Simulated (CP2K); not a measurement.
# C3H5FSe (SMILES C=C(F)C[SeH]): PM3, part 2 of 2

CP2K 2026.2. The steps go on from the part before.

**3. The triplet**

Contents of molecule.xyz:

```xyz
10

C     -1.031920     0.652940     1.140110
C      0.052840     0.160380     0.571640
F      1.272410     0.616150     0.948650
C      0.142160    -0.853290    -0.502010
Se     0.618130     0.006040    -2.239720
H     -0.966240     1.400970     1.908940
H     -2.007430     0.312520     0.848960
H     -0.812510    -1.348340    -0.666280
H      0.923060    -1.585670    -0.291370
H      1.809500     0.638300    -1.718920
```

Contents of gas.inp:

```
&GLOBAL
    PROJECT gas
    RUN_TYPE ENERGY
    PRINT_LEVEL MEDIUM
&END GLOBAL
&FORCE_EVAL
    METHOD Quickstep
    &DFT
        CHARGE 0
        MULTIPLICITY 3
        SPIN_POLARIZED T
        &QS
            METHOD PM3
            EPS_DEFAULT 1.0E-10
            &SE
                &COULOMB
                    CUTOFF [angstrom] 50
                    RC_RANGE [angstrom] 0
                &END COULOMB
                &EXCHANGE
                    CUTOFF [angstrom] 50
                    RC_RANGE [angstrom] 0
                &END EXCHANGE
            &END SE
        &END QS
        &POISSON
            PERIODIC NONE
            POISSON_SOLVER ANALYTIC
        &END POISSON
        &SCF
            SCF_GUESS ATOMIC
            EPS_SCF 1.0E-06
            MAX_SCF 100
            &DIAGONALIZATION
                ALGORITHM STANDARD
            &END DIAGONALIZATION
            &MIXING
                METHOD DIRECT_P_MIXING
                ALPHA 0.4
            &END MIXING
        &END SCF
        &PRINT
            &MOMENTS
                PERIODIC F
                REFERENCE COM
                MAX_MOMENT 1
            &END MOMENTS
            &MO ON
                ENERGIES T
                OCCUPATION_NUMBERS T
                NDIGITS 6
                &EACH
                    QS_SCF 0
                &END EACH
                ADD_LAST NUMERIC
            &END MO
            &HIRSHFELD OFF
            &END HIRSHFELD
        &END PRINT
    &END DFT
    &SUBSYS
        &CELL
            ABC [angstrom] 15.8 15 16.1
            PERIODIC NONE
        &END CELL
        &TOPOLOGY
            COORD_FILE_NAME molecule.xyz
            COORD_FILE_FORMAT XYZ
            &CENTER_COORDINATES
            &END CENTER_COORDINATES
        &END TOPOLOGY
    &END SUBSYS
&END FORCE_EVAL
```

On the command line:

```
$ OMP_NUM_THREADS=1 cp2k.psmp gas.inp > gas.out
```

Log:

```text
CP2K| version string:                                       CP2K version 2026.2
 CP2K| Input file name                                                   gas.inp

 GLOBAL| Basis set file name                                           BASIS_SET
 GLOBAL| Potential file name                                           POTENTIAL
 GLOBAL| Coordinate file name                                       molecule.xyz
 GLOBAL| Method name                                                        CP2K
 GLOBAL| Project name                                                        gas
 GLOBAL| Run type                                                         ENERGY
 GLOBAL| FFT library                                                       FFTW3
 GLOBAL| Diagonalization library                                       ScaLAPACK
 GLOBAL| Global print level                                               MEDIUM
 GLOBAL| Total number of message passing processes                             1
 GLOBAL| Number of threads for this process                                    1
 GLOBAL| CPU model name                                                  UNKNOWN

 CELL| Volume [angstrom^3]:                                          3815.700000
 CELL| Vector a [angstrom]:      15.800     0.000     0.000   |a| =    15.800000
 CELL| Vector b [angstrom]:       0.000    15.000     0.000   |b| =    15.000000
 CELL| Vector c [angstrom]:       0.000     0.000    16.100   |c| =    16.100000
 CELL| Angle (b,c), alpha [degree]:                                    90.000000
 CELL| Angle (a,c), beta  [degree]:                                    90.000000
 CELL| Angle (a,b), gamma [degree]:                                    90.000000
 CELL| Numerically orthorhombic:                                             YES
 CELL| Periodicity                                                          NONE

 GENERATE|  Preliminary Number of Bonds generated:                             0
 GENERATE|  Achieved consistency in connectivity generation.

                                   2008 - 2015

 SEMIEMPIRICAL|                             Coulomb Integral cutoff/taper values
 SEMIEMPIRICAL| Cutoff [a.u.]                                             94.486
 SEMIEMPIRICAL| Taper  [a.u.]                                             94.486
 SEMIEMPIRICAL| Range  [a.u.]                                              0.000

 SEMIEMPIRICAL|                            Exchange Integral cutoff/taper values
 SEMIEMPIRICAL| Cutoff [a.u.]                                             94.486
 SEMIEMPIRICAL| Taper  [a.u.]                                             94.486
 SEMIEMPIRICAL| Range  [a.u.]                                              0.000

 ATOMIC KIND INFORMATION

  1. Atomic kind: C                                     Number of atoms:       3

     Orbital Basis Set                                             Carbon_STO-6G

       Number of orbital shell sets:                                           2
       Number of orbital shells:                                               2
       Number of primitive Cartesian functions:                               12
       Number of Cartesian basis functions:                                    4
       Number of spherical basis functions:                                    4
       Norm type:                                                              2

     AE Potential information for                                         Carbon
       Gaussian exponent of the core charge distribution:               3.373250
       Electronic configuration (s p d ...):                       2   2   0   0

  2. Atomic kind: F                                     Number of atoms:       1

     Orbital Basis Set                                           Fluorine_STO-6G

       Number of orbital shell sets:                                           2
       Number of orbital shells:                                               2
       Number of primitive Cartesian functions:                               12
       Number of Cartesian basis functions:                                    4
       Number of spherical basis functions:                                    4
       Norm type:                                                              2

     AE Potential information for                                       Fluorine
       Gaussian exponent of the core charge distribution:               3.858025
       Electronic configuration (s p d ...):                       2   5   0   0

  3. Atomic kind: Se                                    Number of atoms:       1

     Orbital Basis Set                                           Selenium_STO-6G

       Number of orbital shell sets:                                           2
       Number of orbital shells:                                               2
       Number of primitive Cartesian functions:                               12
       Number of Cartesian basis functions:                                    4
       Number of spherical basis functions:                                    4
       Norm type:                                                              2

     AE Potential information for                                       Selenium
       Gaussian exponent of the core charge distribution:               1.486326
       Electronic configuration (s p d ...):                       2   4   0   0

  4. Atomic kind: H                                     Number of atoms:       5

     Orbital Basis Set                                           Hydrogen_STO-6G

[... 84 lines left out ...]
  Step     Update method      Time    Convergence         Total energy    Change
[... 50 lines left out ...]
  *** SCF run converged in    48 steps ***

  Core-core repulsion energy [eV]:                           2080.57032682438694
  Core Hamiltonian energy [eV]:                             -1719.40831343141008
  Two-electron integral energy [eV]:                        -2851.30634094437346
  Electronic energy [eV]:                                   -3145.06148390359658

  Total energy [eV]:                                        -1064.49115707920987

  Atomic reference energy [eV]:                              1066.05041049719694
  Heat of formation [kcal/mol]:                                35.95724087643139

 MO| ALPHA EIGENVALUES AND OCCUPATION NUMBERS
 MO|
 MO|  Index      Eigenvalue [a.u.]        Eigenvalue [eV]             Occupation
 MO|      1              -1.344656             -36.589951               1.000000
 MO|      2              -1.037641             -28.235661               1.000000
 MO|      3              -0.915524             -24.912662               1.000000
[... 12 lines of this table left out ...]
 MO|     16              -0.282531              -7.688068               1.000000
 MO| Sum:                                                              16.000000
 MO| E(Fermi):           -0.282531 a.u.         -7.688068 eV

 MO| BETA EIGENVALUES AND OCCUPATION NUMBERS
 MO|
 MO|  Index      Eigenvalue [a.u.]        Eigenvalue [eV]             Occupation
 MO|      1              -1.315107             -35.785872               1.000000
 MO|      2              -1.009880             -27.480226               1.000000
 MO|      3              -0.905733             -24.646244               1.000000
[... 10 lines of this table left out ...]
 MO|     14              -0.309510              -8.422195               1.000000
 MO| Sum:                                                              14.000000
 MO| E(Fermi):           -0.309510 a.u.         -8.422195 eV

 POPULATION ANALYSIS

 # Atom  Element  Kind  Atomic population (alpha,beta)   Net charge  Spin moment
      1     C        1           2.562023     1.585587    -0.147611     0.976436
      2     C        1           2.115432     1.767253     0.117314     0.348179
      4     C        1           2.173205     2.078526    -0.251731     0.094679
[... 6 lines of this table left out ...]
     10     H        4           0.452250     0.572208    -0.024457    -0.119958
 # Total charge and spin        16.000000    14.000000     0.000000

 SE_DIPOLE| Dipole type                                             non-periodic
 SE_DIPOLE| Moment [a.u.]           0.49974311       0.07440730      -0.88882795
 SE_DIPOLE| Moment [Debye]          1.27022016       0.18912447      -2.25917508
 SE_DIPOLE| Derivative [a.u.]       0.00000000       0.00000000       0.00000000

 ENERGY| Total FORCE_EVAL ( QS ) energy [hartree]            -39.119331919708003

 MEMORY| Estimated peak process memory [MiB]                                 138

 -------------------------------------------------------------------------------
 ----                             MULTIGRID INFO                            ----
 -------------------------------------------------------------------------------
 total grid count     :          1806              cutoff [a.u.]            1.00

 -------------------------------------------------------------------------------
 -                                                                             -
 -                                T I M I N G                                  -
 -                                                                             -
 -------------------------------------------------------------------------------
 SUBROUTINE                       CALLS  ASD         SELF TIME        TOTAL TIME
                                MAXIMUM       AVERAGE  MAXIMUM  AVERAGE  MAXIMUM
 CP2K                                 1  1.0    0.002    0.002    0.089    0.089
 qs_energies                          1  2.0    0.000    0.000    0.082    0.082
 scf_env_do_scf                       1  3.0    0.000    0.000    0.081    0.081
 scf_env_do_scf_inner_loop           48  4.0    0.002    0.002    0.081    0.081
 qs_scf_new_mos                      48  5.0    0.000    0.000    0.055    0.055
 calculate_dm_sparse                 96  6.0    0.000    0.000    0.030    0.030
 cp_dbcsr_plus_fm_fm_t               96  7.0    0.000    0.000    0.030    0.030
 dbcsr_multiply_generic              96  8.0    0.002    0.002    0.024    0.024
 qs_ks_update_qs_env                 48  5.0    0.000    0.000    0.020    0.020
 rebuild_ks_matrix                   48  6.0    0.000    0.000    0.019    0.019
 build_se_fock_matrix                48  7.0    0.000    0.000    0.019    0.019
 build_fock_matrix_coulomb           48  8.0    0.003    0.003    0.015    0.015
 make_m2s                           192  9.0    0.001    0.001    0.010    0.010
 copy_dbcsr_to_fm                    96  6.0    0.000    0.000    0.008    0.008
 eigensolver_simple                  96  6.0    0.002    0.002    0.008    0.008
 -------------------------------------------------------------------------------

 -------------------------------------------------------------------------------
```

It took 0.28 s on 1 thread of Arm Neoverse V2, shared host.

**4. Results**

The summary covers parts 1 to 2.

At PM3:

```
                                        quantity           value
                           singlet: total energy    -39.21559 Eh
                          singlet: dipole moment          1.68 D
                            singlet: HOMO energy        -9.55 eV
                            singlet: LUMO energy        -1.10 eV
                          singlet: HOMO–LUMO gap         8.45 eV
                      singlet: heat of formation  -24.4 kcal/mol
                           triplet: total energy    -39.11933 Eh
                          triplet: dipole moment          2.60 D
     triplet: HOMO energy (highest over α and β)        -7.69 eV
                      triplet: heat of formation   36.0 kcal/mol
vertical energy of the triplet above the singlet        2.619 eV
```

At this shape the triplet lies 2.62 eV (253 kJ/mol) above the singlet.
